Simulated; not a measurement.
# 64-atom supercell of rocksalt KBr with displaced atoms

Wanted: forces and gap of one displaced snapshot at several levels (PBEsol, HSE06 and r²SCAN).

All numbers are computed with an electronic-structure code (PAW, plane waves).

## (1) Starting point

64 atoms (32 Br, 32 K); a = 13.100 Å, b = 13.100 Å, c = 13.100 Å, α = 90.00°, β = 90.00°, γ = 90.00°. All atoms were shaken off their sites by about 0.08 Å along each axis.

Steps to follow: (2) PBEsol single point at the Γ point alone, on 7 threads of Arm Neoverse-V2; (3) HSE06 single point at the Γ point alone, on 7 threads of Arm Neoverse-V2; (4) r²SCAN single point at the Γ point alone, on 7 threads of Arm Neoverse-V2.

## (2) Single point with PBEsol

Contents of in.yaml:

```yaml
crystal:
  lattice:
    - [13.100000, 0.000000, 0.000000]
    - [0.000000, 13.100000, 0.000000]
    - [0.000000, 0.000000, 13.100000]
  atoms:
    - { symbol: Br, position: [0.251476, 0.004572, 0.996893] }
    - { symbol: Br, position: [0.252075, 0.993296, 0.501218] }
    - { symbol: Br, position: [0.258651, 0.504555, 0.996254] }
    - { symbol: Br, position: [0.254757, 0.492959, 0.498430] }
    - { symbol: Br, position: [0.755576, 0.007113, 0.003743] }
    - { symbol: Br, position: [0.746334, 0.004183, 0.505910] }
    - { symbol: Br, position: [0.750533, 0.502132, 0.994194] }
    - { symbol: Br, position: [0.748972, 0.491070, 0.499114] }
    - { symbol: Br, position: [0.000597, 0.251885, 0.996943] }
    - { symbol: Br, position: [0.996233, 0.248003, 0.494066] }
    - { symbol: Br, position: [0.003884, 0.752799, 0.001414] }
    - { symbol: Br, position: [0.009676, 0.744899, 0.498810] }
    - { symbol: Br, position: [0.494381, 0.253666, 0.997417] }
    - { symbol: Br, position: [0.484972, 0.245628, 0.487673] }
    - { symbol: Br, position: [0.494830, 0.750704, 0.997171] }
    - { symbol: Br, position: [0.501490, 0.749872, 0.502266] }
    - { symbol: Br, position: [0.004343, 0.988319, 0.250633] }
    - { symbol: Br, position: [0.006565, 0.000683, 0.748486] }
    - { symbol: Br, position: [0.999851, 0.507865, 0.242140] }
    - { symbol: Br, position: [0.000466, 0.496691, 0.752828] }
    - { symbol: Br, position: [0.489634, 0.013211, 0.239703] }
    - { symbol: Br, position: [0.492086, 0.992833, 0.749691] }
    - { symbol: Br, position: [0.499752, 0.501251, 0.249274] }
    - { symbol: Br, position: [0.512751, 0.505330, 0.754357] }
    - { symbol: Br, position: [0.267722, 0.246301, 0.254041] }
    - { symbol: Br, position: [0.243895, 0.251263, 0.741747] }
    - { symbol: Br, position: [0.237995, 0.741644, 0.254846] }
    - { symbol: Br, position: [0.254994, 0.749213, 0.754912] }
    - { symbol: Br, position: [0.750480, 0.243531, 0.243980] }
    - { symbol: Br, position: [0.750810, 0.251225, 0.751479] }
    - { symbol: Br, position: [0.752457, 0.756586, 0.252411] }
    - { symbol: Br, position: [0.756631, 0.747427, 0.740673] }
    - { symbol: K, position: [0.006366, 0.012595, 0.998771] }
    - { symbol: K, position: [0.997250, 0.991616, 0.501492] }
    - { symbol: K, position: [0.990315, 0.500776, 0.993763] }
    - { symbol: K, position: [0.999406, 0.490456, 0.502353] }
    - { symbol: K, position: [0.496349, 0.999932, 0.999098] }
    - { symbol: K, position: [0.495865, 0.997163, 0.495957] }
    - { symbol: K, position: [0.509284, 0.496956, 0.000886] }
    - { symbol: K, position: [0.505763, 0.499902, 0.503911] }
    - { symbol: K, position: [0.247260, 0.254078, 0.008008] }
    - { symbol: K, position: [0.263177, 0.249437, 0.491602] }
    - { symbol: K, position: [0.257130, 0.754476, 0.008804] }
    - { symbol: K, position: [0.250340, 0.761076, 0.501577] }
    - { symbol: K, position: [0.761176, 0.262623, 0.999787] }
    - { symbol: K, position: [0.742778, 0.258448, 0.508151] }
    - { symbol: K, position: [0.740483, 0.742614, 0.999316] }
    - { symbol: K, position: [0.739852, 0.751403, 0.497336] }
    - { symbol: K, position: [0.249622, 0.011027, 0.247043] }
    - { symbol: K, position: [0.249745, 0.997037, 0.754978] }
    - { symbol: K, position: [0.248163, 0.503875, 0.261258] }
    - { symbol: K, position: [0.251776, 0.512978, 0.742320] }
    - { symbol: K, position: [0.755659, 0.994776, 0.241339] }
    - { symbol: K, position: [0.736149, 0.995959, 0.748420] }
    - { symbol: K, position: [0.753702, 0.504879, 0.252586] }
    - { symbol: K, position: [0.754605, 0.502603, 0.756133] }
    - { symbol: K, position: [0.003111, 0.255002, 0.246891] }
    - { symbol: K, position: [0.007176, 0.238190, 0.740786] }
    - { symbol: K, position: [0.994765, 0.764568, 0.239633] }
    - { symbol: K, position: [0.998826, 0.755432, 0.765844] }
    - { symbol: K, position: [0.501672, 0.243542, 0.249997] }
    - { symbol: K, position: [0.493674, 0.247572, 0.736939] }
    - { symbol: K, position: [0.502068, 0.740988, 0.241702] }
    - { symbol: K, position: [0.499867, 0.751257, 0.758313] }
kpoints:
  mp_grid: { grid: [1, 1, 1] }
hamiltonian:
  xc: pbesol
scf:
  occupations: { method: fermi_dirac, width: 0.01 }
output:
  forces: true
  eigenvalues: true
  stress: true
  populations: true
  eigenstates: { kpoints: [[0, 0, 0]], e_range: [-6.0, 6.0], localisation: true }
```

Only the run's report was kept, not its log:

| item | value |
| --- | --- |
| plane waves | 43819 |
| k points | 1 |
| bands | 320 |
| electrons | 512 |
| SCF iterations | 6 |
| free energy (eV) | -136189.9897 |
| E at zero smearing (eV) | -136189.9897 |
| Fermi energy (eV) | 3.356 |
| largest force (eV/Å) | 0.739 on atom 14 |
| pressure (GPa) | 0.35 |

It took 24 s on 7 threads of Arm Neoverse-V2, shared host; peak memory 4 GiB.

Top filled level 1.250 eV, lowest empty level 5.461 eV: 4.21 eV apart at the Γ point alone.

The states next to the gap (eigenstates.tsv), from the top filled level:

| level (eV) | spin | filling | atoms sharing it | main element | its share | largest atom |
| --- | --- | --- | --- | --- | --- | --- |
| -0.15 | both | 2.00 | 7.6 | Br | 0.94 | Br3 (0.31) |
| -0.14 | both | 2.00 | 6.1 | Br | 0.94 | Br12 (0.32) |
| -0.13 | both | 2.00 | 9.1 | Br | 0.94 | Br12 (0.25) |
| -0.10 | both | 2.00 | 6.9 | Br | 0.94 | Br12 (0.32) |
| -0.05 | both | 2.00 | 19.0 | Br | 0.95 | Br3 (0.12) |
| -0.01 | both | 2.00 | 9.5 | Br | 0.95 | Br3 (0.26) |
| 0.00 | both | 2.00 | 8.8 | Br | 0.95 | Br3 (0.22) |
| 4.21 | both | 0.00 | 62.3 | K | 0.55 | – |

Root-mean-square force by element: Br 0.29, K 0.32 eV/Å; the largest is 0.74 eV/Å.

## (3) HSE06 on the same atoms

Changes to in.yaml since step 2:

```diff
@@ -73,3 +73,3 @@
 hamiltonian:
-  xc: pbesol
+  xc: hse06
 scf:
@@ -79,3 +79,2 @@
   eigenvalues: true
-  stress: true
   populations: true
```

From the report of the run (the log itself wasn't saved):

| item | value |
| --- | --- |
| plane waves | 43819 |
| k points | 1 |
| bands | 320 |
| electrons | 512 |
| SCF iterations | 14 |
| outer exchange loops | 2 |
| free energy (eV) | -138475.1345 |
| E at zero smearing (eV) | -138475.1345 |
| Fermi energy (eV) | 3.252 |
| largest force (eV/Å) | 0.828 on atom 14 |

Run time: 8 min. Hardware: 7 threads of Arm Neoverse-V2, shared host; peak memory 12 GiB.

Top filled level 0.484 eV, lowest empty level 6.018 eV: 5.53 eV apart at the Γ point alone.

The states next to the gap (eigenstates.tsv), from the top filled level:

| level (eV) | spin | filling | atoms sharing it | main element | its share | largest atom |
| --- | --- | --- | --- | --- | --- | --- |
| -0.15 | both | 2.00 | 7.3 | Br | 0.94 | Br3 (0.31) |
| -0.14 | both | 2.00 | 5.8 | Br | 0.94 | Br12 (0.33) |
| -0.13 | both | 2.00 | 8.5 | Br | 0.94 | Br12 (0.27) |
| -0.11 | both | 2.00 | 6.7 | Br | 0.94 | Br12 (0.32) |
| -0.05 | both | 2.00 | 18.1 | Br | 0.95 | Br3 (0.13) |
| -0.02 | both | 2.00 | 8.9 | Br | 0.95 | Br3 (0.27) |
| 0.00 | both | 2.00 | 8.5 | Br | 0.95 | Br3 (0.23) |
| 5.53 | both | 0.00 | 62.2 | K | 0.55 | – |

Forces on the displaced atoms, rms: Br 0.33, K 0.35 eV/Å; the largest is 0.83 eV/Å.

Against PBEsol, the force components have a slope of 1.122 and differ by 0.022 eV/Å rms.

## (4) r²SCAN on the same atoms

Changes to in.yaml since step 3:

```diff
@@ -73,3 +73,3 @@
 hamiltonian:
-  xc: hse06
+  xc: r2scan
 scf:
```

The log of this run was not kept. Its report gave:

| item | value |
| --- | --- |
| plane waves | 57243 |
| k points | 1 |
| bands | 320 |
| electrons | 512 |
| SCF iterations | 6 |
| free energy (eV) | -138856.3009 |
| E at zero smearing (eV) | -138856.3009 |
| Fermi energy (eV) | 3.444 |
| largest force (eV/Å) | 0.850 on atom 14 |

It took 50 s on 7 threads of Arm Neoverse-V2, shared host; peak memory 7.1 GiB.

At the Γ point alone the filled levels end at 0.942 eV and the empty ones begin at 5.945 eV, a spacing of 5.00 eV.

The states next to the gap (eigenstates.tsv), from the top filled level:

| level (eV) | spin | filling | atoms sharing it | main element | its share | largest atom |
| --- | --- | --- | --- | --- | --- | --- |
| -0.15 | both | 2.00 | 7.5 | Br | 0.94 | Br3 (0.30) |
| -0.13 | both | 2.00 | 6.0 | Br | 0.94 | Br12 (0.35) |
| -0.12 | both | 2.00 | 8.4 | Br | 0.94 | Br12 (0.26) |
| -0.10 | both | 2.00 | 6.6 | Br | 0.94 | Br12 (0.33) |
| -0.05 | both | 2.00 | 17.6 | Br | 0.95 | Br3 (0.13) |
| -0.02 | both | 2.00 | 8.7 | Br | 0.95 | Br3 (0.28) |
| 0.00 | both | 2.00 | 8.2 | Br | 0.95 | Br3 (0.23) |
| 5.00 | both | 0.00 | 62.2 | K | 0.55 | – |

Root-mean-square force by element: Br 0.34, K 0.37 eV/Å; the largest is 0.85 eV/Å.

Against PBEsol, the force components have a slope of 1.165 and differ by 0.030 eV/Å rms.

## (5) Results

```
 level                   time  top filled to lowest empty (eV)  pressure (GPa)  force change (eV/Å rms)
PBEsol   24 s (7 CPU threads)                             4.21            0.35                        0
 HSE06  8 min (7 CPU threads)                             5.53               -                    0.022
r²SCAN   50 s (7 CPU threads)                             5.00               -                    0.030
```

**What this shows.** At the same k points, PBEsol gives a spacing 1.32 eV smaller and r²SCAN gives a spacing 0.53 eV smaller than the 5.53 eV of HSE06. Exact exchange costs time: HSE06 ran about 20 times as long as PBEsol on the same kind of device. HSE06 forces are 12 % stiffer than those of PBEsol by the slope, and differ by 0.02 eV/Å rms. Spin–orbit coupling is left out, which matters for the band edges of the heavier elements here. With one k point the spacing samples only the states that fold onto it, so it can exceed the gap over the zone.
